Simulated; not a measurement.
# AlSi3HRu16O9 interface cell: relaxing the atoms and single point

Aim: for AlSi3HRu16O9 interface cell, 2 runs in a chain (relaxing the atoms and single point).

Computed with an electronic-structure code (DFT PBE+D3(BJ), scalar-relativistic, plane waves, PAW, unless a step's input says otherwise).

**1. Starting point**

It takes space group P1 (No. 1, triclinic). Conventional cell: a = 5.420 Å, b = 5.420 Å, c = 31.000 Å, α = 90.00°, β = 90.00°, γ = 120.00°. Around Ru (site symmetry 1) lie 9 Ru at 2.65 to 2.71 Å. Ru (site symmetry 1) is surrounded by 1 O at 1.97 Å. Ru (site symmetry 1) has 12 Ru at 2.65 to 2.71 Å as nearest neighbours. Only part of the 30 independent sites is listed.

As a file:

```xyz
30
Lattice="5.4200 0.0000 0.0000 -2.7100 4.6939 0.0000 0.0000 0.0000 31.0000" Properties=species:S:1:pos:R:3 pbc="T T T"
Ru    0.0000    0.0000    8.4308
Ru   -1.3550    2.3469    8.4308
Ru    2.7100    0.0000    8.4308
Ru    1.3550    2.3469    8.4308
Ru    0.0000    1.5646    6.2872
Ru   -1.3550    3.9115    6.2872
Ru    2.7100    1.5646    6.2872
Ru    1.3550    3.9115    6.2872
Ru    0.0000    0.0000    4.1436
Ru   -1.3550    2.3469    4.1436
Ru    2.7100    0.0000    4.1436
Ru    1.3550    2.3469    4.1436
Ru    0.0000    1.5646    2.0000
Ru   -1.3550    3.9115    2.0000
Ru    2.7100    1.5646    2.0000
Ru    1.3550    3.9115    2.0000
O     2.7100    1.5646    9.6308
Si    0.0000    3.1292   15.9508
Al    0.0000    3.1292   12.7508
O     0.0000    3.1292   14.3508
Si    2.7100    1.5646   15.9508
Si    2.7100    1.5646   12.7508
O     2.7100    1.5646   14.3508
O     2.7100    0.0000   16.4708
O     2.7100    0.0000   12.2308
O    -1.3550    2.3469   16.4708
O    -1.3550    2.3469   12.2308
O     1.3550    2.3469   16.4708
O     1.3550    2.3469   12.2308
H     2.8100    0.1000   11.2708
```

**2. Relaxing the atoms: AlSi3HRu16O9 interface cell, no spin**

The input, input.yaml:

```yaml
crystal:
  lattice:
    - [5.42, 0.0, 0.0]
    - [-2.71, 4.69385769, 0.0]
    - [0.0, 0.0, 31.0]
  atoms:
    - { symbol: Ru, position: [0.0, 0.0, 0.27196226] }
    - { symbol: Ru, position: [0.0, 0.5, 0.27196226] }
    - { symbol: Ru, position: [0.5, 0.0, 0.27196226] }
    - { symbol: Ru, position: [0.5, 0.5, 0.27196226] }
    - { symbol: Ru, position: [0.16666667, 0.33333333, 0.20281355] }
    - { symbol: Ru, position: [0.16666667, 0.83333333, 0.20281355] }
    - { symbol: Ru, position: [0.66666667, 0.33333333, 0.20281355] }
    - { symbol: Ru, position: [0.66666667, 0.83333333, 0.20281355] }
    - { symbol: Ru, position: [0.0, 0.0, 0.13366484] }
    - { symbol: Ru, position: [0.0, 0.5, 0.13366484] }
    - { symbol: Ru, position: [0.5, 0.0, 0.13366484] }
    - { symbol: Ru, position: [0.5, 0.5, 0.13366484] }
    - { symbol: Ru, position: [0.16666667, 0.33333333, 0.06451613] }
    - { symbol: Ru, position: [0.16666667, 0.83333333, 0.06451613] }
    - { symbol: Ru, position: [0.66666667, 0.33333333, 0.06451613] }
    - { symbol: Ru, position: [0.66666667, 0.83333333, 0.06451613] }
    - { symbol: O, position: [0.66666667, 0.33333333, 0.31067194] }
    - { symbol: Si, position: [0.33333333, 0.66666667, 0.5145429] }
    - { symbol: Al, position: [0.33333333, 0.66666667, 0.4113171] }
    - { symbol: O, position: [0.33333333, 0.66666667, 0.46293] }
    - { symbol: Si, position: [0.66666667, 0.33333333, 0.5145429] }
    - { symbol: Si, position: [0.66666667, 0.33333333, 0.4113171] }
    - { symbol: O, position: [0.66666667, 0.33333333, 0.46293] }
    - { symbol: O, position: [0.5, 0.0, 0.5313171] }
    - { symbol: O, position: [0.5, 0.0, 0.3945429] }
    - { symbol: O, position: [0.0, 0.5, 0.5313171] }
    - { symbol: O, position: [0.0, 0.5, 0.3945429] }
    - { symbol: O, position: [0.5, 0.5, 0.5313171] }
    - { symbol: O, position: [0.5, 0.5, 0.3945429] }
    - { symbol: H, position: [0.5291024, 0.02130444, 0.36357516] }
  periodic: [true, true, false]
scf:
  occupations: { method: gaussian, width: 0.1 }
output:
  forces: true
  stress: false
  eigenvalues: true
  write_density: true
  write_potential: true
  elf: true
  volumetric_format: npy
kpoints:
  mp_grid: { grid: [4, 4, 1] }
hamiltonian:
  xc: pbe
  dispersion: d3bj
relax:
  f_tol: 0.04
  max_steps: 60
```

The run is started by

```bash
> dft run input.yaml --threads 8 --pin off --max-ram 32768MiB --backend cpu --events-out ev --progress --plain --runs-dir out
```

Log:

```text
Warning: crystal.periodic: the lattice vector that does not repeat stood 0.000° off the slab's normal, 31.000 Å along it as the deck builds it. The run solves the slab on a vector along the normal, 52.742 Å long, with every atom where it was (on the deck's vector they left 16.53 Å outside them, and the widest stretch free of ions among them is 2.14 Å). A fractional position that the run reports is one of the run's cell, which starts as this one, and not of the deck's: it goes into a deck with that cell's vectors. The slab on that cell runs as it stands in a deck that lists each atom with its symbol and moment, types crystal.periodic and leaves out crystal.checkpoint, crystal.saddle_side, crystal.structure_sha256, crystal.space_group, crystal.setting, crystal.reduce_to_primitive, crystal.supercell, crystal.defects and each atom's wyckoff. Where those keys changed the vectors of the plane, lay the indices of each lattice_plane and lattice_line anew on these rows. Along the normal they count this vector already. An outside_sphere can name other atoms there (type this run's as sites). In the order of the run's atom list the slab is: crystal.lattice: [[5.42, 0.0, 0.0], [-2.71, 4.69385769, 0.0], [0.0, -0.0, 52.74166014]]; position: [0.0, 0.0, 0.15985143504434254]; position: [0.0, 0.5, 0.15985143504434254]; position: [0.5, 0.0, 0.15985143504434254]; position: [0.5, 0.5, 0.15985143504434254]; position: [0.16666667000000002, 0.33333333000000004, 0.1192078526407948]; position: [0.16666667000000002, 0.8333333300000001, 0.1192078526407948]; position: [0.6666666700000001, 0.33333333000000004, 0.1192078526407948]; position: [0.6666666700000001, 0.8333333300000001, 0.1192078526407948]; position: [0.0, 0.0, 0.07856427023724703]; position: [0.0, 0.5, 0.07856427023724703]; position: [0.5, 0.0, 0.07856427023724703]; position: [0.5, 0.5, 0.07856427023724703]; position: [0.16666667000000002, 0.33333333000000004, 0.03792068783369928]; position: [0.16666667000000002, 0.8333333300000001, 0.03792068783369928]; position: [0.6666666700000001, 0.33333333000000004, 0.03792068783369928]; position: [0.6666666700000001, 0.8333333300000001, 0.03792068783369928]; position: [0.6666666700000001, 0.33333333000000004, 0.1826038489201034]; position: [0.33333333, 0.66666667, 0.30243321612667007]; position: [0.33333333, 0.66666667, 0.24176012029491645]; position: [0.33333333, 0.66666667, 0.27209666821079326]; position: [0.6666666700000001, 0.33333333000000004, 0.30243321612667007]; position: [0.6666666700000001, 0.33333333000000004, 0.24176012029491645]; position: [0.6666666700000001, 0.33333333000000004, 0.27209666821079326]; position: [0.5, 0.0, 0.31229259860760994]; position: [0.5, 0.0, 0.2319007378139766]; position: [0.0, 0.5, 0.31229259860760994]; position: [0.0, 0.5, 0.2319007378139766]; position: [0.5, 0.5, 0.31229259860760994]; position: [0.5, 0.5, 0.2319007378139766]; position: [0.5291024, 0.02130444, 0.21369880906445052];
Warning: RAYON_NUM_THREADS=8 ignored (pool sized by the plan → 8); use --threads N
[... 104 lines left out ...]
  atom   5  Ru     0.00075505     0.00244857     0.00007024
  atom   6  Ru     0.00401651     0.00151986    -0.00548855
  atom   7  Ru     0.00065570    -0.00262439     0.00026045
  atom   8  Ru    -0.00281452     0.00128523    -0.00560196
  atom   9  Ru     0.00033378     0.00075778    -0.00003689
  atom  10  Ru     0.00199444     0.00377034    -0.00069455
  atom  11  Ru    -0.00003992    -0.00057806     0.00096939
  atom  12  Ru    -0.00233738     0.00400014    -0.00098983
  atom  13  Ru     0.00052935     0.00027557     0.00734505
  atom  14  Ru     0.00404234    -0.00125090     0.00525098
  atom  15  Ru     0.00059550    -0.00152802     0.00352473
  atom  16  Ru    -0.00263434    -0.00106636     0.00566407
  atom  17  O      0.00304285    -0.00616255     0.00958652
  atom  18  Si    -0.00149961    -0.01298575    -0.00176919
  atom  19  Al    -0.00507368     0.01471281     0.01348136
  atom  20  O     -0.00073062    -0.01691198     0.01847191
  atom  21  Si    -0.00210572    -0.02778933    -0.00254947
  atom  22  Si    -0.00674951    -0.01913907    -0.00913934
  atom  23  O      0.00183019     0.03199017     0.01367318
  atom  24  O     -0.00024187     0.02407694    -0.01366303
  atom  25  O      0.00138616    -0.00595337    -0.01923505
  atom  26  O      0.01023909     0.00485592     0.00646363
  atom  27  O     -0.02068851     0.01009812    -0.01722947
  atom  28  O     -0.01026465     0.00455119     0.00518789
  atom  29  O      0.00988117    -0.01077773    -0.00574891
  atom  30  H      0.01483483    -0.00152815     0.01769945
  max |Σ_I F_I| component: 1.61e-4 eV/Å
--- Band table (eV; the first three rows and the last of 10) ---
[... 4 lines left out ...]
  ° read free of the cell's end (the report's vacuum.weakly_bound_levels)
--- Relaxed structure (10 steps of the walk, 10 accepted, 0 SCFs on fresh bases) ---
  F+E_penalty+E_count = -101641.47455106 eV   max|allowed force component| = 3.200e-2 eV/Å
  cell:  # Å, volume = 1341.7852 Å³
    - [5.42, 0.0, 0.0]
    - [-2.71, 4.69385769, 0.0]
    - [0.0, -0.0, 52.74166014]
  atoms:
    - { symbol: Ru, position: [-0.06639639375272874, -0.1512096276248233, 0.15841143853030834] }
    - { symbol: Ru, position: [-0.04495385563663068, 0.3599025492606058, 0.16005010275606907] }
    - { symbol: Ru, position: [0.4234669270765032, -0.17155005731439454, 0.16003156279746372] }
    - { symbol: Ru, position: [0.4232240397212921, 0.3597927269003582, 0.16002192530823736] }
    - { symbol: Ru, position: [0.10289978444317405, 0.18770270370518793, 0.12009497868231987] }
    - { symbol: Ru, position: [0.10305077885673564, 0.6798107694174109, 0.12008206733397456] }
    - { symbol: Ru, position: [0.6003051722093281, 0.18238646080762327, 0.11905907671918078] }
    - { symbol: Ru, position: [0.5950476308754147, 0.6798394445968322, 0.12007262028929612] }
    - { symbol: Ru, position: [-0.06641849835051783, -0.15097724847958902, 0.07829879403840377] }
    - { symbol: Ru, position: [-0.06755801681894127, 0.3484710040802884, 0.07907915961226464] }
    - { symbol: Ru, position: [0.43415371599990904, -0.149805830271952, 0.07906362311921714] }
    - { symbol: Ru, position: [0.4341525680097582, 0.3484499953704716, 0.07907961462788843] }
    - { symbol: Ru, position: [0.09688953318401715, 0.17575376338266324, 0.03996498407990283] }
    - { symbol: Ru, position: [0.09676727534584828, 0.6856830996531228, 0.03996696935817444] }
    - { symbol: Ru, position: [0.6003400528490819, 0.18261769275653775, 0.039295322170150686] }
    - { symbol: Ru, position: [0.6069847250728679, 0.6856918549348638, 0.039967497772687086] }
    - { symbol: O, position: [0.6009740127064516, 0.18348312936136218, 0.18155962594146538] }
    - { symbol: Si, position: [0.4223481892016343, 0.8678564028278233, 0.30328674567462843] }
    - { symbol: Al, position: [0.40882898856225885, 0.8405045952375885, 0.24133782412005547] }
    - { symbol: O, position: [0.42456203653845204, 0.8727431719534446, 0.2730451853812325] }
    - { symbol: Si, position: [0.7548551058795288, 0.5327902206235181, 0.30298653299089745] }
    - { symbol: Si, position: [0.7640017372267617, 0.5508181173985274, 0.24102868572436625] }
    - { symbol: O, position: [0.7521989207644111, 0.5276207130764011, 0.2715500312609514] }
    - { symbol: O, position: [0.5894229801286709, 0.2019251852225067, 0.3132108401730297] }
    - { symbol: O, position: [0.5961051236450021, 0.20759741567837917, 0.23004185511779837] }
    - { symbol: O, position: [0.08677118751562068, 0.6993040734752568, 0.31283333119533235] }
    - { symbol: O, position: [0.07313776870337191, 0.6899001326561376, 0.22814119381193818] }
    - { symbol: O, position: [0.5894219696232359, 0.6993307447490544, 0.3128237574328619] }
    - { symbol: O, position: [0.589492477300324, 0.68514069509495, 0.22816162542159454] }
    - { symbol: H, position: [0.605026493119166, 0.20973051146984475, 0.2110926880967172] }
```

Wall time 7.9 min (8 threads of Intel Xeon Platinum 8488C (Sapphire Rapids), shared host); peak memory 8 GiB.

Step by step:

| step | E - E(step 1) (eV/cell) | largest force component (eV/Å) |
| --- | --- | --- |
| 1 | 0.0000 | 5.1198 |
| 2 | -1.1479 | 3.0968 |
| 3 | -1.7055 | 1.2292 |
| 4 | -1.8729 | 0.4606 |
| 5 | -1.9304 | 0.3024 |
| 6 | -1.9692 | 0.2915 |
| 7 | -1.9926 | 0.2915 |
| 8 | -2.0013 | 0.1218 |
| 9 | -2.0047 | 0.0628 |
| 10 | -2.0058 | 0.0320 |

Step 1 is the start.

The sheet is isolated along c: the input cuts the Coulomb interaction between periodic copies.

Density in a lattice plane of the grid's cell (edges 5.42 and 52.74 Å, at 0.849 of the third edge), which holds Ru and Si and Al and O.

Values in e/Å³, 12 rows by 6 columns:
```
0.00 0.00 0.00 0.00 0.00 0.00
0.00 0.00 0.00 0.00 0.00 0.00
0.00 0.00 0.00 0.00 0.00 0.00
0.00 0.00 0.00 0.00 0.00 0.00
0.00 0.00 0.00 0.00 0.00 0.00
0.00 0.00 0.00 0.00 0.00 0.00
0.00 0.00 0.00 0.00 0.00 0.00
0.02 0.07 0.03 0.03 0.07 0.02
0.06 0.10 0.15 0.15 0.10 0.05
5.31 0.34 3.89 6.31 0.34 3.20
7.18 0.39 4.82 7.55 0.39 4.55
0.01 0.01 0.01 0.01 0.01 0.01
```
Columns run along the first of these edges and rows up along the second, over one cell in 6 and 12 even steps from the bottom left corner. Atoms in the plane (fractional): Ru at (0.93, 0.16), Ru at (0.42, 0.16), Ru at (0.93, 0.08), Ru at (0.43, 0.08), Si at (0.42, 0.30), Al at (0.41, 0.24), O at (0.42, 0.27).

ELF in the same plane.

Values, 12 rows by 6 columns:
```
0.00 0.00 0.00 0.00 0.00 0.00
0.00 0.00 0.00 0.00 0.00 0.00
0.00 0.00 0.00 0.00 0.00 0.00
0.00 0.00 0.00 0.00 0.00 0.00
0.00 0.00 0.00 0.00 0.00 0.00
0.00 0.00 0.00 0.00 0.00 0.00
0.00 0.00 0.00 0.00 0.00 0.00
0.13 0.44 0.06 0.07 0.45 0.11
0.12 0.16 0.06 0.06 0.16 0.11
0.68 0.32 0.64 0.69 0.32 0.61
0.66 0.29 0.64 0.65 0.29 0.64
0.13 0.09 0.12 0.12 0.09 0.12
```
Columns run along the first of these edges and rows up along the second, over one cell in 6 and 12 even steps from the bottom left corner. Atoms in the plane (fractional): Ru at (0.93, 0.16), Ru at (0.42, 0.16), Ru at (0.93, 0.08), Ru at (0.43, 0.08), Si at (0.42, 0.30), Al at (0.41, 0.24), O at (0.42, 0.27).

Both are smooth fields of the valence electrons: close to the nuclei they are not physical.

The highest ELF values outside the cores: 0.96 at H; 0.89 on the O–Al line, 0.7 Å from O; 0.88 on the O–Si line, 0.7 Å from O.

**3. Single point**

It takes the final geometry of step 2.

The input, input.yaml:

```yaml
crystal:
  lattice:
    - [5.42, 0.0, 0.0]
    - [-2.71, 4.69385769, 0.0]
    - [0.0, 0.0, 52.74166014]
  atoms:
    - { symbol: Ru, position: [-0.0663963938, -0.1512096276, 0.1584114385] }
    - { symbol: Ru, position: [-0.0449538556, 0.3599025493, 0.1600501028] }
    - { symbol: Ru, position: [0.4234669271, -0.1715500573, 0.1600315628] }
    - { symbol: Ru, position: [0.4232240397, 0.3597927269, 0.1600219253] }
    - { symbol: Ru, position: [0.1028997844, 0.1877027037, 0.1200949787] }
    - { symbol: Ru, position: [0.1030507789, 0.6798107694, 0.1200820673] }
    - { symbol: Ru, position: [0.6003051722, 0.1823864608, 0.1190590767] }
    - { symbol: Ru, position: [0.5950476309, 0.6798394446, 0.1200726203] }
    - { symbol: Ru, position: [-0.0664184984, -0.1509772485, 0.078298794] }
    - { symbol: Ru, position: [-0.0675580168, 0.3484710041, 0.0790791596] }
    - { symbol: Ru, position: [0.434153716, -0.1498058303, 0.0790636231] }
    - { symbol: Ru, position: [0.434152568, 0.3484499954, 0.0790796146] }
    - { symbol: Ru, position: [0.0968895332, 0.1757537634, 0.0399649841] }
    - { symbol: Ru, position: [0.0967672753, 0.6856830997, 0.0399669694] }
    - { symbol: Ru, position: [0.6003400528, 0.1826176928, 0.0392953222] }
    - { symbol: Ru, position: [0.6069847251, 0.6856918549, 0.0399674978] }
    - { symbol: O, position: [0.6009740127, 0.1834831294, 0.1815596259] }
    - { symbol: Si, position: [0.4223481892, 0.8678564028, 0.3032867457] }
    - { symbol: Al, position: [0.4088289886, 0.8405045952, 0.2413378241] }
    - { symbol: O, position: [0.4245620365, 0.872743172, 0.2730451854] }
    - { symbol: Si, position: [0.7548551059, 0.5327902206, 0.302986533] }
    - { symbol: Si, position: [0.7640017372, 0.5508181174, 0.2410286857] }
    - { symbol: O, position: [0.7521989208, 0.5276207131, 0.2715500313] }
    - { symbol: O, position: [0.5894229801, 0.2019251852, 0.3132108402] }
    - { symbol: O, position: [0.5961051236, 0.2075974157, 0.2300418551] }
    - { symbol: O, position: [0.0867711875, 0.6993040735, 0.3128333312] }
    - { symbol: O, position: [0.0731377687, 0.6899001327, 0.2281411938] }
    - { symbol: O, position: [0.5894219696, 0.6993307447, 0.3128237574] }
    - { symbol: O, position: [0.5894924773, 0.6851406951, 0.2281616254] }
    - { symbol: H, position: [0.6050264931, 0.2097305115, 0.2110926881] }
  periodic: [true, true, false]
scf:
  occupations: { method: gaussian, width: 0.1 }
output:
  forces: true
  stress: false
  eigenvalues: true
  core_levels: { shells: { O: "1s" }, counted_from: fermi_level }
kpoints:
  mp_grid: { grid: [4, 4, 1] }
hamiltonian:
  xc: pbe
  dispersion: d3bj
```

The run is started by

```bash
> dft run input.yaml --threads 8 --pin off --max-ram 32768MiB --backend cpu --events-out ev --progress --plain --runs-dir out
```

Log, cut to the lines that bear on the results:

```text
Warning: RAYON_NUM_THREADS=8 ignored (pool sized by the plan → 8); use --threads N
[...]
Pseudopotentials: kind: paw
Pseudopotential: Ru, paw, valence charge 16, recommended cutoff 420 eV (normal), Ru.paw
Pseudopotential: O, paw, valence charge 6, recommended cutoff 420 eV (normal), O.paw
Pseudopotential: Si, paw, valence charge 4, recommended cutoff 420 eV (normal), Si.paw
Pseudopotential: Al, paw, valence charge 3, recommended cutoff 420 eV (normal), Al.paw
Pseudopotential: H, paw, valence charge 1, recommended cutoff 420 eV (normal), H.paw
Functional definition: PBE
[...]
Crystal: 30 atoms, lattice volume = 1341.785 Å³
Basis set: ecut = 420 eV, 26115 PW (Γ), exchange–correlation on 80×80×720 points (8 copies of the dense FFT grid, shifted against one another)
Bands: 196, of which v1, the nominal top of the filled ones, is band 163 counted from 1 (162 counted from 0)
[...]
  atom         alike  shell      binding/eV   shift/eV difference/eV images/eV   SCF
  O 16             1     1s         529.856     +0.000       529.856         –    21
  O 19             1     1s         531.345     +1.489       531.345         –    31
  O 22             1     1s         532.229     +2.373       532.229         –    33
  O 23             1     1s         532.355     +2.499       532.355         –    24
  O 24             1     1s         532.807     +2.951       532.807         –    23
  O 25             1     1s         532.360     +2.504       532.360         –    24
  O 26             1     1s         530.912     +1.056       530.912         –    21
  O 27             1     1s         532.360     +2.504       532.360         –    25
  O 28             1     1s         530.909     +1.053       530.909         –    21
  the dataset of O with a 1s hole: scattering error 0.001 eV (0.001 eV in the local channel); free atom: scalar-relativistic, large and small components
```

Run time: 18 min. Hardware: 8 threads of Intel Xeon Platinum 8488C (Sapphire Rapids), shared host; peak memory 8.2 GiB.

**4. Results**

```
step  energy above the lowest (eV)  gap on the mesh (eV)     time
   2                         0.000                  0.00  7.9 min
   3                         0.000                  0.00   18 min
```

In words: The final runs have no spin polarisation, so no magnetic state was tried and one may lie lower.
